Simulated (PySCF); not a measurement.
# C6H7N (4-methylpyridine) at 6 levels

We compute a comparison of 6 runs (B3LYP/6-31G*, CAM-B3LYP/6-31G*, M06-2X/6-31G*, M06-L/6-31G*, PBE0/6-31G*, wB97X/6-31G*) of C6H7N (4-methylpyridine). Input form: a Python script.

Program for the calculation: PySCF 2.14.0.

## Step 1: Starting point

C6H7N: 14 atoms, total charge 0, spin state singlet. As SMILES, `Cc1ccncc1`. The coordinates come from a PBE0-D4/def2-TZVP relaxation.

Bond lengths: C1–C2 1.495 Å, C2–C3 1.390 Å, C3–C4 1.386 Å, C4–N5 1.328 Å, N5–C6 1.328 Å, C2–C7 1.390 Å, C6–C7 1.386 Å, C1–H8 1.091 Å, C1–H9 1.094 Å, C1–H10 1.091 Å, C3–H11 1.085 Å, C4–H12 1.087 Å, C6–H13 1.087 Å, C7–H14 1.085 Å. Some angles: C1–C2–C3 121.6°, C1–C2–C7 121.6°, C3–C2–C7 116.7°, C2–C3–C4 119.5°, C3–C4–N5 123.8°, C4–N5–C6 116.7°, N5–C6–C7 123.8°, C2–C7–C6 119.5°, C2–C1–H8 111.4°, C2–C1–H9 110.4°.

## Step 2: The energy at B3LYP/6-31G(d) (spherical functions) (run 1)

File input.xyz:

```xyz
14

C      0.541870    -1.232740     1.488780
C      0.150090    -0.318230     0.372420
C     -0.655680    -0.749850    -0.674620
C     -1.013820     0.143300    -1.671650
N     -0.630010     1.414730    -1.698780
C      0.142690     1.825770    -0.699580
C      0.554800     1.011070     0.342840
H      0.605970    -2.268320     1.150840
H     -0.200610    -1.195020     2.291820
H      1.503460    -0.947210     1.918320
H     -1.001930    -1.776910    -0.717720
H     -1.642380    -0.185140    -2.495360
H      0.455190     2.866310    -0.732270
H      1.190340     1.412240     1.124970
```

File run.py:

```python
from pyscf import gto, dft

molecule = gto.M(
    atom='input.xyz',
    charge=0,
    max_memory=1860,
    spin=0,
    verbose=4,
    basis='6-31g*',
)

calc0 = dft.RKS(molecule, xc='b3lyp')
calc0.grids.level = 5
calc0.conv_tol = 1e-10
calc0.kernel()
if not calc0.converged:
    calc0 = calc0.newton().run(calc0.mo_coeff, calc0.mo_occ)

energy = calc0.e_tot
print('E = %.10f Eh' % energy)
```

Started as:

```
$ OMP_NUM_THREADS=1 python run.py
```

The log of the run:

```text
PySCF version 2.14.0

[... 84 lines left out ...]
converged SCF energy = -287.597608085099
E = -287.5976080851 Eh
```

It took 51 s on 1 thread of Intel Xeon at 2.70GHz, shared host; peak memory 0.62 GiB.

## Step 3: The energy at CAM-B3LYP/6-31G(d) (spherical functions) (run 2)

File run.py:

```python
from pyscf import gto, dft

mol = gto.M(
    atom='''
C      0.541870    -1.232740     1.488780
C      0.150090    -0.318230     0.372420
C     -0.655680    -0.749850    -0.674620
C     -1.013820     0.143300    -1.671650
N     -0.630010     1.414730    -1.698780
C      0.142690     1.825770    -0.699580
C      0.554800     1.011070     0.342840
H      0.605970    -2.268320     1.150840
H     -0.200610    -1.195020     2.291820
H      1.503460    -0.947210     1.918320
H     -1.001930    -1.776910    -0.717720
H     -1.642380    -0.185140    -2.495360
H      0.455190     2.866310    -0.732270
H      1.190340     1.412240     1.124970
''',
    verbose=3,
    basis='6-31g*',
    charge=0,
    max_memory=1860,
)

mf = dft.RKS(mol)
mf.xc = 'cam-b3lyp'
mf.grids.level = 5
mf.conv_tol = 1e-10
mf.kernel()
if not mf.converged:
    mf = mf.newton().run(mf.mo_coeff, mf.mo_occ)

e_tot = mf.e_tot
print(f'total energy: {e_tot:.8f} hartree')
```

Started as:

```
$ OMP_NUM_THREADS=1 python run.py
```

The log of the run:

```text
converged SCF energy = -287.431103630556
total energy: -287.43110363 hartree
```

It took 84 s on 1 thread of Intel Xeon at 2.70GHz, shared host; peak memory 0.62 GiB.

Run 3 isn't shown in full; the table further down has it.

## Step 4: The energy at M06-L/6-31G(d) (spherical functions) (run 4)

File calc.py:

```python
# 4-methylpyridine
from pyscf import gto, dft

mol = gto.Mole()
mol.atom = '''
C      1.023986    -2.329541     2.813386
C      0.283629    -0.601368     0.703772
C     -1.239056    -1.417011    -1.274847
C     -1.915842     0.270798    -3.158961
N     -1.190546     2.673452    -3.210229
C      0.269645     3.450205    -1.322015
C      1.048420     1.910645     0.647874
H      1.145117    -4.286504     2.174772
H     -0.379098    -2.258261     4.330912
H      2.841128    -1.789967     3.625099
H     -1.893373    -3.357873    -1.356294
H     -3.103648    -0.349864    -4.715547
H      0.860184     5.416541    -1.383790
H      2.249417     2.668747     2.125885
'''
mol.verbose = 3
mol.max_memory = 1860
mol.basis = '6-31g*'
mol.charge = 0
mol.unit = 'bohr'
mol.build()

mf = dft.RKS(mol)
mf.xc = 'm06-l'
mf.grids.level = 5
mf.conv_tol = 1e-10
mf.kernel()
if not mf.converged:
    mf = mf.newton().run(mf.mo_coeff, mf.mo_occ)

e_final = mf.e_tot
print(f'total energy: {e_final:.8f} hartree')
```

Started as:

```
$ OMP_NUM_THREADS=1 python calc.py
```

The log of the run:

```text
converged SCF energy = -287.55761525883
total energy: -287.55761526 hartree
```

Wall time 99 s (1 thread of Intel Xeon at 2.70GHz, shared host); peak memory 0.68 GiB.

Run 5 isn't shown in full; the table further down has it.

## Step 5: A single-point energy at wB97X/6-31G(d) (spherical functions) (run 6)

File mol.xyz:

```xyz
14

C      0.541870    -1.232740     1.488780
C      0.150090    -0.318230     0.372420
C     -0.655680    -0.749850    -0.674620
C     -1.013820     0.143300    -1.671650
N     -0.630010     1.414730    -1.698780
C      0.142690     1.825770    -0.699580
C      0.554800     1.011070     0.342840
H      0.605970    -2.268320     1.150840
H     -0.200610    -1.195020     2.291820
H      1.503460    -0.947210     1.918320
H     -1.001930    -1.776910    -0.717720
H     -1.642380    -0.185140    -2.495360
H      0.455190     2.866310    -0.732270
H      1.190340     1.412240     1.124970
```

File run.py:

```python
from pyscf import gto, dft

molecule = gto.M(
    atom='mol.xyz',
    basis='6-31g*',
    spin=0,
    max_memory=1860,
    verbose=4,
)

calc0 = dft.RKS(molecule)
calc0.xc = 'wb97x'
calc0.grids.level = 5
calc0.conv_tol = 1e-10
calc0.kernel()
if not calc0.converged:
    calc0 = calc0.newton().run(calc0.mo_coeff, calc0.mo_occ)

e_final = calc0.e_tot
print('Final energy', e_final)
```

Started as:

```
$ OMP_NUM_THREADS=1 python run.py
```

The log of the run:

```text
PySCF version 2.14.0

[... 85 lines left out ...]
converged SCF energy = -287.518975475992
Final energy -287.5189754759924
```

Run time: 80 s. Hardware: 1 thread of Intel Xeon at 2.70GHz, shared host; peak memory 0.62 GiB.

## Step 6: The series

| run | level | energy (Eh) | dipole moment (D) | HOMO energy (eV) | LUMO energy (eV) | wall time |
| --- | --- | --- | --- | --- | --- | --- |
| 1 | B3LYP/6-31G* (spherical functions) | -287.597608 | 2.62 | -6.74 | -0.42 | 51 s |
| 2 | CAM-B3LYP/6-31G* (spherical functions) | -287.431104 | 2.66 | -8.45 | 0.93 | 84 s |
| 3 | M06-2X/6-31G* (spherical functions) | -287.466047 | 2.64 | -8.46 | 0.59 | 73 s |
| 4 | M06-L/6-31G* (spherical functions) | -287.557615 | 2.64 | -5.83 | -1.08 | 99 s |
| 5 | PBE0/6-31G* (spherical functions) | -287.255305 | 2.67 | -7.07 | -0.29 | 48 s |
| 6 | wB97X/6-31G* (spherical functions) | -287.518975 | 2.67 | -9.53 | 1.86 | 80 s |

## Step 7: What came out

```
            quantity          value
 run 6: total energy  -287.51898 Eh
run 6: dipole moment         2.67 D
  run 6: HOMO energy       -9.53 eV
  run 6: LUMO energy        1.86 eV
run 6: HOMO–LUMO gap       11.39 eV
```

In words: The dipole moment (its size) runs from 2.62 D (B3LYP/6-31G*) to 2.67 D (PBE0/6-31G*). The HOMO–LUMO gap runs from 4.75 eV (M06-L/6-31G*) to 11.39 eV (wB97X/6-31G*). Totals of different functionals can't be ranked against each other. All runs together took 7.2 min, the longest 99 s.
